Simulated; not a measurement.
**GeHF3 (SMILES [F][GeH]([F])[F]): a chain of runs**

Wanted: a series of 40 runs (PBE0/def2-SVP, UPBE0/def2-SVP, PBE/def2-TZVP, UPBE/def2-TZVP, B3LYP/def2-TZVP, UB3LYP/def2-TZVP, HF/def2-TZVP, UHF/def2-TZVP, and more) of F3GeH and its partners. 

The results are computed with an electronic-structure code.

### 1 The molecule

GeHF3: 5 atoms, total charge 0, spin state singlet. SMILES: `[F][GeH]([F])[F]`. The shape is that of a PBE0-D4/def2-TZVP optimisation. The run starts from this shape.

Bond lengths: F1–Ge2 1.707 Å, Ge2–F3 1.707 Å, Ge2–F4 1.707 Å, Ge2–H5 1.516 Å. Angles: F1–Ge2–F3 106.4°, F1–Ge2–F4 106.4°, F3–Ge2–F4 106.4°, F1–Ge2–H5 112.4°, F3–Ge2–H5 112.4°, F4–Ge2–H5 112.4°.

### 2 A structure relaxation at PBE0/def2-SVP (paw set gaussian, start density atoms) (run 1)

Contents of run.yaml:

```yaml
crystal:
  periodic: [false, false, false]
  atoms:
    - {symbol: F, position_ang: [-0.249800, -0.734100, 1.483000]}
    - {symbol: Ge, position_ang: [0.095600, -0.008700, -0.023300]}
    - {symbol: F, position_ang: [-0.673100, 1.515700, -0.011300]}
    - {symbol: F, position_ang: [-0.708100, -0.944000, -1.204000]}
    - {symbol: H, position_ang: [1.585200, 0.097300, -0.285700]}
basis:
  gaussian:
    orbitals: def2-SVP
magnetization:
  spin_polarized: false
  initial_magnetization: 0
hamiltonian:
  xc: {name: PBE0}
relax: {}
```

On the command line:

```bash
dft run run.yaml --threads 1 --pin off --max-ram 3480MiB --events-out events.jsonl --progress --plain --runs-dir runs
```

The log of the run:

```text
Warning: RAYON_NUM_THREADS=1 ignored (pool sized by the plan → 1); use --threads N
The last accepted step is kept in runs//last_step.txt (removed where the run ends without a failure and the disk answers)
[... 40 lines left out ...]
Total energy: -64659.47050300 eV, -2376.1917132220 hartree
[... 5 lines left out ...]
Dipole moment:     0.503665     0.035840    -0.088710 e Å
```

It took 10 s on 1 thread of AMD EPYC 7R13 (Zen 3), shared host; peak memory 0.18 GiB.

The path in brief:

| step | energy from the first frame kept (eV) | largest force (eV/Å) |
| --- | --- | --- |
| 1 | 0.0000 | 0.2016 |
| 2 | -0.0014 | 0.0930 |
| 3 | -0.0017 | 0.0537 |
| 4 | -0.0017 | 0.0014 |

After the run. Bond lengths: F1–Ge2 1.713 Å, Ge2–F3 1.713 Å, Ge2–F4 1.713 Å, Ge2–H5 1.517 Å. Angles: F1–Ge2–F3 106.4°, F1–Ge2–F4 106.4°, F3–Ge2–F4 106.4°, F1–Ge2–H5 112.4°, F3–Ge2–H5 112.4°, F4–Ge2–H5 112.4°.

### 3 The doublet cation: a structure relaxation at UPBE0/def2-SVP (paw set gaussian, start density atoms) (run 2)

Contents of job.yaml:

```yaml
basis:
  gaussian: {orbitals: def2-SVP}
crystal:
  periodic: [false, false, false]
  atoms:
    - symbol: F
      position_ang: [-0.249800, -0.734100, 1.483000]
    - symbol: Ge
      position_ang: [0.095600, -0.008700, -0.023300]
    - symbol: F
      position_ang: [-0.673100, 1.515700, -0.011300]
    - symbol: F
      position_ang: [-0.708100, -0.944000, -1.204000]
    - symbol: H
      position_ang: [1.585200, 0.097300, -0.285700]
magnetization: {spin_polarized: true, initial_magnetization: 1}
total_charge: 1
relax: {}
hamiltonian: {xc: {name: PBE0}}
```

On the command line:

```bash
dft run job.yaml --threads 1 --pin off --max-ram 3480MiB --events-out events.jsonl --progress --plain --runs-dir runs
```

The log of the run:

```text
Warning: RAYON_NUM_THREADS=1 ignored (pool sized by the plan → 1); use --threads N
[... 1 set-up line as earlier in the session ...]
[... 67 lines left out ...]
Total energy: -64646.28374137 eV, -2375.7071086703 hartree
[... 5 lines left out ...]
Dipole moment:     0.555026     0.039492    -0.097745 e Å
```

Run time: 36 s. Hardware: 1 thread of AMD EPYC 7R13 (Zen 3), shared host; peak memory 0.24 GiB.

Steps, from the record of the run:

| step | energy from the first frame kept (eV) | largest force (eV/Å) |
| --- | --- | --- |
| 1 | 0.0000 | 3.2796 |
| 2 | -0.2949 | 2.7103 |
| 3 | -0.6730 | 0.6184 |
| 4 | -0.6995 | 0.0997 |
| 5 | -0.6997 | 0.0835 |
| 6 | -0.7007 | 0.1203 |
| 7 | -0.7019 | 0.0031 |
| 8 | -0.7011 | 0.0390 |
| 9 | -0.7019 | 0.0031 |

After the run. Bond lengths: F1–Ge2 1.674 Å, Ge2–F3 1.674 Å, Ge2–F4 1.674 Å. Angles: F1–Ge2–F3 118.7°, F1–Ge2–F4 118.7°, F3–Ge2–F4 118.7°. A long bond or contact: Ge2–H5 1.905 Å.

Runs 3 to 7 aren't shown in full; the table further down has their settings and results.

### 4 The doublet anion: the energy at UPBE/def2-TZVP (paw set gaussian, start density atoms) (run 8)

Contents of run.yaml:

```yaml
crystal:
  periodic: [false, false, false]
  atoms:
    - {symbol: F, position_ang: [-0.918437, -0.722116, 1.469194]}
    - {symbol: Ge, position_ang: [0.303373, -0.138236, 0.233325]}
    - {symbol: F, position_ang: [-0.458534, 1.470931, 0.111431]}
    - {symbol: F, position_ang: [-0.502449, -1.005858, -1.101884]}
    - {symbol: H, position_ang: [1.625847, 0.321479, -0.753366]}
basis:
  gaussian:
    orbitals: def2-TZVP
total_charge: -1
magnetization:
  spin_polarized: true
  initial_magnetization: 1
hamiltonian:
  xc: {name: PBE}
```

On the command line:

```bash
dft run run.yaml --threads 1 --pin off --max-ram 3480MiB --events-out events.jsonl --progress --plain --runs-dir runs
```

The log of the run:

```text
Warning: RAYON_NUM_THREADS=1 ignored (pool sized by the plan → 1); use --threads N
Functional definition: PBE
  name "PBE"
  parameter kappa = 0.804
  parameter beta = 0.06672455060314922
  exchange = pbe_x(kappa = kappa, mu = beta*pi^2/3)
  correlation = pbe_c(beta = beta)
870 factors; their error is unknown
mean field evaluation 1: about -64674.6491 eV, gradient 2.1e1 eV
mean field evaluation 2: about -64673.4736 eV, gradient 3.0e1 eV
mean field evaluation 4: about -64676.1077 eV, gradient 2.5e0 eV
mean field evaluation 8: about -64676.1110 eV, gradient 1.3e-1 eV
mean field evaluation 16: about -64676.1111 eV, gradient 1.5e-5 eV
mean field -64676.11105063 eV, -2376.8032420681 hartree, gradient 1.5e-5 eV, S^2 0.753546; 0 other end points of the search recorded, 0 dependent functions left out
reference -64676.11107702 eV, -2376.8032430380 hartree; 31, 30 occupied and 116, 117 virtual orbitals, 870 factors
Total energy: -64676.11107702 eV, -2376.8032430380 hartree
```

Run time: 4.5 s. Hardware: 1 thread of AMD EPYC 7R13 (Zen 3), shared host; peak memory 0.19 GiB.

Runs 9 to 39 aren't shown in full; the table further down has their settings and results.

### 5 GeF3: the energy at U-wB97M-V/def2-TZVP (paw set gaussian, start density atoms) (run 40)

Contents of job.yaml:

```yaml
crystal:
  periodic: [false, false, false]
  atoms:
    - {symbol: F, position_ang: [-0.247808, -0.742477, 1.500157]}
    - {symbol: Ge, position_ang: [0.100251, -0.008324, -0.024161]}
    - {symbol: F, position_ang: [-0.676208, 1.534610, -0.012239]}
    - {symbol: F, position_ang: [-0.711636, -0.954908, -1.219357]}
basis:
  gaussian: {orbitals: def2-TZVP}
magnetization: {spin_polarized: true, initial_magnetization: 1}
hamiltonian: {xc: {name: wB97M-V}}
```

On the command line:

```bash
dft run job.yaml --threads 1 --pin off --max-ram 3480MiB --events-out events.jsonl --progress --plain --runs-dir runs
```

The log of the run:

```text
Warning: RAYON_NUM_THREADS=1 ignored (pool sized by the plan → 1); use --threads N
Functional definition: wB97M-V
  name "wB97M-V"
  parameter omega = 0.3/bohr
  parameter cx = 0.15
  parameter cx01 = 1.007
  parameter cx10 = 0.259
  parameter css00 = 0.443
  parameter css04 = -1.437
  parameter css10 = -4.535
  parameter css20 = -3.390
  parameter css43 = 4.278
  parameter cos00 = 1.000
  parameter cos10 = 1.358
  parameter cos20 = 2.924
  parameter cos21 = -8.812
  parameter cos60 = -1.390
  parameter cos61 = 9.142
  parameter b = 6.0
  parameter c = 0.01
  gx(w, u) = 1 - cx + cx01*u + cx10*w
  gss(w, u) = css00 + css04*u^4 + css10*w + css20*w^2 + css43*w^4*u^3
  gos(w, u) = cos00 + cos10*w + (cos20 + cos21*u)*w^2 + (cos60 + cos61*u)*w^6
  exchange = spin_sum(e_x_unif_sr(omega)*gx(b97_w, b97_u_x)) + cx*exact_x_sr(omega) + exact_x_lr(omega)
  correlation = spin_sum(e_c_pw_mod_same_spin*gss(b97_w, b97_u_same))
      + integral(e_c_pw_mod_opposite_spin*gos(b97_w_opposite, b97_u_opposite)) + vv10(b, c)
854 factors; their error is unknown
143 factors; integrals over basis functions are off by at most 1.7e-5 eV
mean field evaluation 1: about -64664.7138 eV, gradient 3.9e1 eV
mean field evaluation 2: about -64662.6948 eV, gradient 5.2e1 eV
mean field evaluation 4: about -64669.4370 eV, gradient 9.8e-1 eV
mean field evaluation 8: about -64669.4486 eV, gradient 3.3e-2 eV
mean field evaluation 16: about -64669.6246 eV, gradient 3.4e-5 eV
mean field -64669.62458026 eV, -2376.5648686785 hartree, gradient 3.4e-5 eV, S^2 0.752606; 0 other end points of the search recorded, 0 dependent functions left out
reference -64669.62460669 eV, -2376.5648696497 hartree; 30, 29 occupied and 111, 112 virtual orbitals, 854 factors
Total energy: -64669.62460669 eV, -2376.5648696497 hartree
```

It took 13 s on 1 thread of AMD EPYC 7R13 (Zen 3), shared host; peak memory 0.51 GiB.

### 6 The series

```csv
run,level,broken bond,fragment atoms,partner,energy (Eh),wall time
1,"PBE0/def2-SVP (paw set gaussian, start density atoms)",–,–,base,-2376.191713,10 s
2,"UPBE0/def2-SVP (paw set gaussian, start density atoms)",–,–,cation,-2375.707109,36 s
3,"UPBE0/def2-SVP (paw set gaussian, start density atoms)",–,–,anion,-2376.193425,66 s
4,"UPBE0/def2-SVP (paw set gaussian, start density atoms)","(2, 1)","(2, 3, 4, 5)",fragment,-2276.439768,14 s
5,"UPBE0/def2-SVP (paw set gaussian, start density atoms)","(5, 2)","(1, 2, 3, 4)",fragment,-2375.551166,12 s
6,"PBE/def2-TZVP (paw set gaussian, start density atoms)",–,–,base,-2376.788094,1.9 s
7,"UPBE/def2-TZVP (paw set gaussian, start density atoms)",–,–,cation,-2376.317307,3.9 s
8,"UPBE/def2-TZVP (paw set gaussian, start density atoms)",–,–,anion,-2376.803243,4.5 s
9,"UPBE/def2-TZVP (paw set gaussian, start density atoms)","(2, 1)","(2, 3, 4, 5)",fragment,-2276.911081,2.6 s
10,"UPBE/def2-TZVP (paw set gaussian, start density atoms)","(2, 1)",(1),fragment,-99.669123,0.24 s
11,"UPBE/def2-TZVP (paw set gaussian, start density atoms)","(5, 2)",(5),fragment,-0.499616,0.08 s
12,"UPBE/def2-TZVP (paw set gaussian, start density atoms)","(5, 2)","(1, 2, 3, 4)",fragment,-2376.155168,3.3 s
13,"B3LYP/def2-TZVP (paw set gaussian, start density atoms)",–,–,base,-2377.432277,2.7 s
14,"UB3LYP/def2-TZVP (paw set gaussian, start density atoms)",–,–,cation,-2376.944393,5.7 s
15,"UB3LYP/def2-TZVP (paw set gaussian, start density atoms)",–,–,anion,-2377.449127,6 s
16,"UB3LYP/def2-TZVP (paw set gaussian, start density atoms)","(2, 1)","(2, 3, 4, 5)",fragment,-2277.460639,2.8 s
17,"UB3LYP/def2-TZVP (paw set gaussian, start density atoms)","(2, 1)",(1),fragment,-99.770147,0.18 s
18,"UB3LYP/def2-TZVP (paw set gaussian, start density atoms)","(5, 2)",(5),fragment,-0.502154,0.1 s
19,"UB3LYP/def2-TZVP (paw set gaussian, start density atoms)","(5, 2)","(1, 2, 3, 4)",fragment,-2376.789883,4.8 s
20,"HF/def2-TZVP (paw set gaussian, start density atoms)",–,–,base,-2374.526376,1.7 s
21,"UHF/def2-TZVP (paw set gaussian, start density atoms)",–,–,cation,-2374.062745,3.9 s
22,"UHF/def2-TZVP (paw set gaussian, start density atoms)",–,–,anion,-2374.508990,3.9 s
23,"UHF/def2-TZVP (paw set gaussian, start density atoms)","(2, 1)","(2, 3, 4, 5)",fragment,-2274.961218,1.8 s
24,"UHF/def2-TZVP (paw set gaussian, start density atoms)","(2, 1)",(1),fragment,-99.411798,0.08 s
25,"UHF/def2-TZVP (paw set gaussian, start density atoms)","(5, 2)",(5),fragment,-0.499810,0.04 s
26,"UHF/def2-TZVP (paw set gaussian, start density atoms)","(5, 2)","(1, 2, 3, 4)",fragment,-2373.908039,2.8 s
27,"MP2/def2-TZVP (paw set gaussian, start density atoms)",–,–,base,-2375.521952,2.9 s
28,"UMP2/def2-TZVP (paw set gaussian, start density atoms)",–,–,cation,-2375.039241,4.8 s
29,"UMP2/def2-TZVP (paw set gaussian, start density atoms)",–,–,anion,-2375.517634,5.1 s
30,"UMP2/def2-TZVP (paw set gaussian, start density atoms)","(2, 1)","(2, 3, 4, 5)",fragment,-2275.689282,2.7 s
31,"UMP2/def2-TZVP (paw set gaussian, start density atoms)","(2, 1)",(1),fragment,-99.609588,0.14 s
32,"UHF/def2-TZVP (paw set gaussian, start density atoms)","(5, 2)",(5),fragment,-0.499810,0.04 s
33,"UMP2/def2-TZVP (paw set gaussian, start density atoms)","(5, 2)","(1, 2, 3, 4)",fragment,-2374.881756,4.2 s
34,"wB97M-V/def2-TZVP (paw set gaussian, start density atoms)",–,–,base,-2377.202076,7.5 s
35,"U-wB97M-V/def2-TZVP (paw set gaussian, start density atoms)",–,–,cation,-2376.712041,16 s
36,"U-wB97M-V/def2-TZVP (paw set gaussian, start density atoms)",–,–,anion,-2377.210410,17 s
37,"U-wB97M-V/def2-TZVP (paw set gaussian, start density atoms)","(2, 1)","(2, 3, 4, 5)",fragment,-2277.248213,11 s
38,"U-wB97M-V/def2-TZVP (paw set gaussian, start density atoms)","(2, 1)",(1),fragment,-99.745271,0.55 s
39,"U-wB97M-V/def2-TZVP (paw set gaussian, start density atoms)","(5, 2)",(5),fragment,-0.494111,0.16 s
40,"U-wB97M-V/def2-TZVP (paw set gaussian, start density atoms)","(5, 2)","(1, 2, 3, 4)",fragment,-2376.564870,13 s
```

### 7 Results

| quantity | value |
| --- | --- |
| GeF3, run 40: total energy | -2376.56487 Eh |
| GeF3, run 40: ⟨S²⟩ | 0.753 |
| adiabatic electron affinity (to the doublet anion, shapes relaxed at PBE0/def2-SVP, no zero-point term), PBE/def2-TZVP | 0.412 eV |
| adiabatic electron affinity (to the doublet anion, shapes relaxed at PBE0/def2-SVP, no zero-point term), HF/def2-TZVP | -0.473 eV |
| dissociation energy of the Ge2–F1 bond into doublet GeHF2 and doublet F (shapes relaxed at PBE0/def2-SVP, no zero-point term), PBE/def2-TZVP | 5.657 eV |
| dissociation energy of the Ge2–F1 bond into doublet GeHF2 and doublet F (shapes relaxed at PBE0/def2-SVP, no zero-point term), MP2/def2-TZVP | 6.070 eV |
| dissociation energy of the H5–Ge2 bond into doublet H and doublet GeF3 (shapes relaxed at PBE0/def2-SVP, no zero-point term), wB97M-V/def2-TZVP | 3.894 eV |
| adiabatic ionisation energy (to the doublet cation, no zero-point term), PBE0/def2-SVP | 13.187 eV |
| adiabatic ionisation energy (to the doublet cation, shapes relaxed at PBE0/def2-SVP, no zero-point term), MP2/def2-TZVP | 13.135 eV |
| adiabatic ionisation energy (to the doublet cation, shapes relaxed at PBE0/def2-SVP, no zero-point term), wB97M-V/def2-TZVP | 13.335 eV |

In words: At PBE/def2-TZVP: the adiabatic electron affinity (to the doublet anion, shapes relaxed at PBE0/def2-SVP, no zero-point term) is 0.41 eV (39.8 kJ/mol). At HF/def2-TZVP: the adiabatic electron affinity (to the doublet anion, shapes relaxed at PBE0/def2-SVP, no zero-point term) is −0.47 eV (−45.6 kJ/mol). A negative value puts this state of the anion above the relaxed parent: the electron is not bound at this level, and such a value depends on the basis. At PBE/def2-TZVP: the dissociation energy of the Ge2–F1 bond into doublet GeHF2 and doublet F (shapes relaxed at PBE0/def2-SVP, no zero-point term) is 5.66 eV (546 kJ/mol). At MP2/def2-TZVP: the dissociation energy of the Ge2–F1 bond into doublet GeHF2 and doublet F (shapes relaxed at PBE0/def2-SVP, no zero-point term) is 6.07 eV (586 kJ/mol). At wB97M-V/def2-TZVP: the dissociation energy of the H5–Ge2 bond into doublet H and doublet GeF3 (shapes relaxed at PBE0/def2-SVP, no zero-point term) is 3.89 eV (90 kcal/mol). Totals of different functionals can't be ranked against each other. All runs together took 4.6 min, the longest 66 s.
